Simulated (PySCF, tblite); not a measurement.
**C₃H₉AsSi: geometry, infrared bands and NMR shifts**

Aim: predict the infrared bands and NMR shifts of C₃H₉AsSi (`C[As]1CC[SiH2]1`).

Computed with tblite 0.8.0 and PySCF 2.14.0, with density-fitted response routines of our own, on a single molecule in the gas phase. Atoms count from 0, in the outputs and in this text.

### 1 The molecule as given

14 atoms, charge 0, multiplicity 1; geometry from: force field or distance geometry start.

Bonds of the start (Å): C0–As1 1.99, As1–C2 1.97, C2–C3 1.52, C3–Si4 1.84, Si4–As1 2.31, C0–H5 1.11, C0–H6 1.11, C0–H7 1.12, C2–H8 1.10, C2–H9 1.13, C3–H10 1.12, C3–H11 1.11, Si4–H12 1.45, Si4–H13 1.46.

### 2 Geometry optimisation with GFN2-xTB

Job settings and geometry (Å):

```
{"job": {"kind": "relax", "xc": "GFN2-xTB", "basis": "xTB"}, "charge": 0, "multiplicity": 1}
C      2.220900     0.610200     0.141000
As     0.576900     0.548000    -0.976700
C     -0.373400    -1.158900    -0.752800
C     -1.182600    -0.716100     0.461000
Si    -1.389100     1.076600     0.106000
H      2.799100    -0.286600    -0.153200
H      1.968800     0.632400     1.217300
H      2.755200     1.546700    -0.176900
H      0.223900    -2.032300    -0.469900
H     -1.006900    -1.314500    -1.669500
H     -2.188200    -1.216000     0.396800
H     -0.646100    -0.962400     1.397100
H     -1.209400     2.001100     1.214000
H     -2.550000     1.271400    -0.756400
```

Launch:

```console
OMP_NUM_THREADS=1 python probes_run.py task.json out
```

This one command runs all jobs of the session in turn.

Standard output:

```text
step      E/eV     max force
  0    -409.40220    2.929
  1    -409.67368    2.014
  2    -409.89833    1.281
  3    -409.99921    0.885
  4    -410.03361    0.423
  5    -410.05155    0.378
  6    -410.06827    0.398
  7    -410.08470    0.430
  8    -410.09911    0.374
  9    -410.11055    0.319
 10    -410.12080    0.261
 11    -410.13115    0.275
 12    -410.13942    0.251
 13    -410.14615    0.268
 14    -410.15272    0.250
 15    -410.15904    0.260
 16    -410.16462    0.221
 17    -410.16884    0.165
 18    -410.17210    0.146
 19    -410.17571    0.170
 20    -410.17970    0.222
 21    -410.18300    0.176
 22    -410.18545    0.130
 23    -410.18747    0.133
 24    -410.18944    0.151
 25    -410.19150    0.163
 26    -410.19321    0.099
 27    -410.19443    0.085
 28    -410.19548    0.086
 29    -410.19665    0.113
 30    -410.19798    0.109
 31    -410.19938    0.101
 32    -410.20061    0.093
 33    -410.20156    0.072
 34    -410.20227    0.061
 35    -410.20289    0.058
 36    -410.20348    0.062
 37    -410.20405    0.066
 38    -410.20449    0.056
 39    -410.20478    0.044
 40    -410.20499    0.035
 41    -410.20518    0.040
 42    -410.20544    0.052
 43    -410.20576    0.057
 44    -410.20610    0.051
 45    -410.20638    0.043
 46    -410.20662    0.034
 47    -410.20686    0.048
 48    -410.20711    0.043
 49    -410.20733    0.035
 50    -410.20750    0.039
 51    -410.20766    0.037
 52    -410.20788    0.051
 53    -410.20821    0.072
 54    -410.20859    0.079
 55    -410.20892    0.061
 56    -410.20915    0.031
 57    -410.20933    0.036
 58    -410.20952    0.037
 59    -410.20978    0.055
 60    -410.21013    0.060
 61    -410.21053    0.055
 62    -410.21091    0.045
 63    -410.21120    0.036
 64    -410.21137    0.029
 65    -410.21145    0.039
 66    -410.21156    0.024
 67    -410.21170    0.027
 68    -410.21191    0.032
 69    -410.21210    0.044
 70    -410.21224    0.034
 71    -410.21232    0.020
 72    -410.21239    0.020
 73    -410.21248    0.032
 74    -410.21261    0.042
 75    -410.21273    0.031
 76    -410.21283    0.026
 77    -410.21291    0.028
 78    -410.21301    0.035
 79    -410.21317    0.046
 80    -410.21337    0.038
 81    -410.21355    0.027
 82    -410.21367    0.032
 83    -410.21374    0.045
 84    -410.21382    0.030
 85    -410.21394    0.019
 86    -410.21399    0.014
 87    -410.21401    0.011
 88    -410.21402    0.011
 89    -410.21403    0.009
```

Relaxation path: (not every step is listed)

```
step  energy from step 0 (eV)  largest force (eV/Å)
   0                   0.0000                2.9294
   1                  -0.2715                2.0141
   2                  -0.4961                1.2814
   3                  -0.5970                0.8849
   4                  -0.6314                0.4231
   5                  -0.6494                0.3784
   6                  -0.6661                0.3982
   7                  -0.6825                0.4296
   8                  -0.6969                0.3737
  15                  -0.7568                0.2603
  22                  -0.7833                0.1298
  29                  -0.7944                0.1129
  36                  -0.8013                0.0616
  43                  -0.8036                0.0566
  50                  -0.8053                0.0386
  57                  -0.8071                0.0360
  64                  -0.8092                0.0289
  71                  -0.8101                0.0200
  78                  -0.8108                0.0350
  84                  -0.8116                0.0302
  85                  -0.8117                0.0193
  86                  -0.8118                0.0137
  87                  -0.8118                0.0112
  88                  -0.8118                0.0112
  89                  -0.8118                0.0094
```

Close pairs (by a distance rule), those that changed most:

```
   bond  before (Å)  after (Å)  change (Å)
 C3–Si4       1.839      1.912      +0.073
As1–Si4       2.306      2.358      +0.052
 As1–C2       1.966      2.007      +0.040
  C0–H7       1.124      1.090      -0.035
 C3–H10       1.125      1.091      -0.034
  C2–H9       1.125      1.094      -0.031
  C0–H6       1.106      1.088      -0.018
Si4–H12       1.454      1.471      +0.017
```

The next job starts from the end point, and lists it.

### 3 Harmonic vibrations with GFN2-xTB

Job settings and geometry (Å):

```
{"job": {"kind": "ir", "xc": "GFN2-xTB", "basis": "xTB"}, "charge": 0, "multiplicity": 1}
C      1.996833     0.567512     0.070775
As     0.602140     0.497329    -1.338974
C     -0.298854    -1.187681    -0.726246
C     -1.170910    -0.703333     0.446662
Si    -1.190347     1.165095     0.039767
H      2.842219    -0.059436    -0.215405
H      1.621532     0.220357     1.031096
H      2.362144     1.587347     0.187153
H      0.388821    -1.993692    -0.457055
H     -0.930654    -1.565591    -1.535841
H     -2.129381    -1.221225     0.501437
H     -0.665652    -0.885156     1.396530
H     -0.999342     2.018984     1.222392
H     -2.429226     1.559016    -0.644456
```

Standard output:

```text
mode    cm-1     km/mol
  1     110.3      0.12
  2     120.7      0.06
  3     155.4      1.16
  4     198.6      0.52
  5     342.0      2.32
  6     356.9      2.35
  7     398.7     17.92
  8     491.0      9.68
  9     558.8     55.28
 10     582.0     39.70
 11     599.3    277.00
 12     682.0     25.49
 13     745.0     72.19
 14     755.4     37.21
 15     769.7    297.96
 16     813.4     10.89
 17     822.3     53.86
 18    1014.3      2.35
 19    1028.5     20.06
 20    1149.1      1.50
 21    1226.5      3.93
 22    1235.0      1.63
 23    1310.9      2.24
 24    1459.4      0.33
 25    1466.0      0.20
 26    1471.1      1.90
 27    1490.0      1.81
 28    2171.7    341.65
 29    2193.5    398.88
 30    2918.9     37.72
 31    2941.9     55.00
 32    2960.0     83.81
 33    2972.3     47.83
 34    2977.3     22.45
 35    2989.0     35.19
 36    2996.6     27.87
```

Which atoms move in the most intense modes:

```
cm⁻¹  km/mol                        atoms
 559    55.3            C0 69 %, As1 16 %
 599   277.0  H13 43 %, H12 31 %, C2 12 %
 745    72.2   C3 33 %, H8 16 %, Si4 11 %
 770   298.0           H12 43 %, H13 39 %
2172   341.6                     H12 96 %
2194   398.9                     H13 96 %
2942    55.0             H8 52 %, H9 41 %
2960    83.8           H10 52 %, H11 35 %
```

### 4 Nuclear shieldings: PBE0/pcSseg-1

The job, as its differences from that of step 3:

```diff
@@ -1,2 +1,2 @@
-{"job": {"kind": "ir", "xc": "GFN2-xTB", "basis": "xTB"}, "charge": 0, "multiplicity": 1}
+{"job": {"kind": "nmr", "xc": "PBE0", "basis": "pcSseg-1"}, "charge": 0, "multiplicity": 1}
 C      1.996833     0.567512     0.070775
```

Level: GIAO PBE0/pcSseg-1 NMR shielding, non-relativistic, gas phase.

Standard output:

```text
coarse grid: 51536 points
cycle   1  E = -2644.2355134983  dE = -5.524e-01  |g| = 7.653e-01  |ddm| = 3.474e+00
cycle   2  E = -2644.2082877425  dE =  2.723e-02  |g| = 6.879e-01  |ddm| = 8.563e-01
cycle   3  E = -2644.2822955923  dE = -7.401e-02  |g| = 1.549e-01  |ddm| = 6.506e-01
cycle   4  E = -2644.2885850769  dE = -6.289e-03  |g| = 3.530e-02  |ddm| = 1.847e-01
cycle   5  E = -2644.2888610056  dE = -2.759e-04  |g| = 8.700e-03  |ddm| = 3.602e-02
cycle   6  E = -2644.2888808882  dE = -1.988e-05  |g| = 2.025e-03  |ddm| = 9.917e-03
cycle   7  E = -2644.2888819256  dE = -1.037e-06  |g| = 4.218e-04  |ddm| = 2.459e-03
final grid: 106976 points
cycle   8  E = -2644.2888397566  dE = -1.327e-07  |g| = 5.411e-04  |ddm| = 2.396e-03
cycle   9  E = -2644.2888397045  dE =  5.208e-08  |g| = 7.098e-04  |ddm| = 1.250e-03
cycle  10  E = -2644.2888398340  dE = -1.295e-07  |g| = 6.571e-05  |ddm| = 6.718e-04
cycle  11  E = -2644.2888398352  dE = -1.133e-09  |g| = 1.449e-05  |ddm| = 7.889e-05
cycle  12  E = -2644.2888398352  dE = -5.730e-11  |g| = 4.202e-06  |ddm| = 1.865e-05
converged SCF energy = -2644.2888398352

GIAO shielding tensors (ppm)
atom      isotropic    diamagn.    paramagn.     s11        s22        s33       span
  0 C      178.537     248.366     -69.829    162.920    184.459    188.232     25.312
  1 As    1436.639    2876.418   -1439.780   1107.344   1468.825   1733.747    626.403
  2 C      163.366     248.383     -85.017    149.730    161.624    178.744     29.014
  3 C      171.785     251.605     -79.820    133.041    178.797    203.518     70.477
  4 Si     390.712     879.267    -488.555    346.987    399.891    425.259     78.272
  5 H       30.225      29.261       0.965     25.065     27.130     38.481     13.417
  6 H       29.720      31.222      -1.502     24.060     28.897     36.203     12.144
  7 H       30.488      29.105       1.383     25.461     27.047     38.955     13.495
  8 H       29.900      30.793      -0.893     25.732     26.942     37.025     11.293
  9 H       29.331      30.762      -1.431     25.187     27.575     35.231     10.044
 10 H       29.751      29.824      -0.073     24.597     26.726     37.931     13.334
 11 H       28.948      31.291      -2.343     25.974     26.640     34.230      8.256
 12 H       27.171      28.713      -1.542     23.958     24.742     32.814      8.856
 13 H       26.923      28.841      -1.917     24.142     24.579     32.049      7.907
```

It took 33 s on 1 thread of Arm Neoverse N1, shared host; peak memory 0.82 GiB.

The references, computed at this level on geometries of the same kind, shield at (ppm): 1H TMS 31.72, 13C TMS 186.9, 29Si TMS 349.2, 75As AsH3 1989. Their shielding less the atom's gives the shift. The references are single molecules in the gas phase. Shifts against hydride references such as AlH4− lie on their own scale. Atoms listed in one row are averaged.

```csv
atoms,environment,σ (ppm),δ (ppm)
C2,sp3 CH2 bonded to As,163.4,23.6
C3,sp3 CH2 bonded to Si,171.8,15.1
C0,methyl carbon bonded to As,178.5,8.4
"H12, H13","hydrogen on a silicon bonded to C, As, in a 4-membered ring",27.05,4.67
"H10, H11",hydrogen on an sp3 CH2 bonded to Si,29.35,2.37
"H8, H9",hydrogen on an sp3 CH2 bonded to As,29.62,2.10
"H5, H6, H7",hydrogen on a methyl carbon bonded to As,30.14,1.57
As1,"arsenic bonded to 2 C, Si, in a 4-membered ring",1437,552
Si4,"silicon bonded to C, As, 2 H, in a 4-membered ring",390.7,-41.6
```

Charges from the same density, by scheme (e):

```
atoms  Mulliken    IAO  Hirshfeld  ESP fit
   C0     -0.41  -0.60      -0.17     0.14
  As1     -0.21   0.22       0.10    -0.40
   C2     -0.32  -0.42      -0.12     0.30
   C3     -0.50  -0.53      -0.17    -0.51
  Si4      0.58   0.52       0.26     0.63
```

Mayer bond orders: C0–As1 1.01, As1–C2 0.99, C2–C3 0.97, C3–Si4 0.91, Si4–As1 0.91.

Ring of atoms As1, C2, C3, Si4: NICS(0) 2.7, NICS(1) 0.4, NICS(1)zz 9.2 ppm (means of both faces).

### 5 Outcome

```
                                                              quantity                       value
                             strongest single infrared mode (GFN2-xTB)       2194 cm⁻¹, 399 km/mol
                                          zero-point energy (GFN2-xTB)               66.4 kcal/mol
                                13C shifts against TMS (PBE0/pcSseg-1)         23.6, 15.1, 8.4 ppm
1H shifts against TMS (PBE0/pcSseg-1, means over atoms taken as alike)  4.67, 2.37, 2.10, 1.57 ppm
                              75As shifts against AsH3 (PBE0/pcSseg-1)                     552 ppm
                               29Si shifts against TMS (PBE0/pcSseg-1)                   -41.6 ppm
```

What this shows: Relaxing lowered the energy by 0.812 eV in 89 steps; the close pair that moved most is C3–Si4, from 1.839 to 1.912 Å. No mode is imaginary among the 36: a minimum at this level. The strongest single mode, at 2194 cm⁻¹, moves mainly H13. Unscaled tight-binding wavenumbers are off by several per cent, some by more. Its intensities can rank the bands wrongly. At PBE0/pcSseg-1: Shielding is most anisotropic at As1 (span 626 ppm, paramagnetic term -1440 ppm). Spin-orbit coupling is left out, which matters for shieldings and couplings at and beside the heavy atoms.
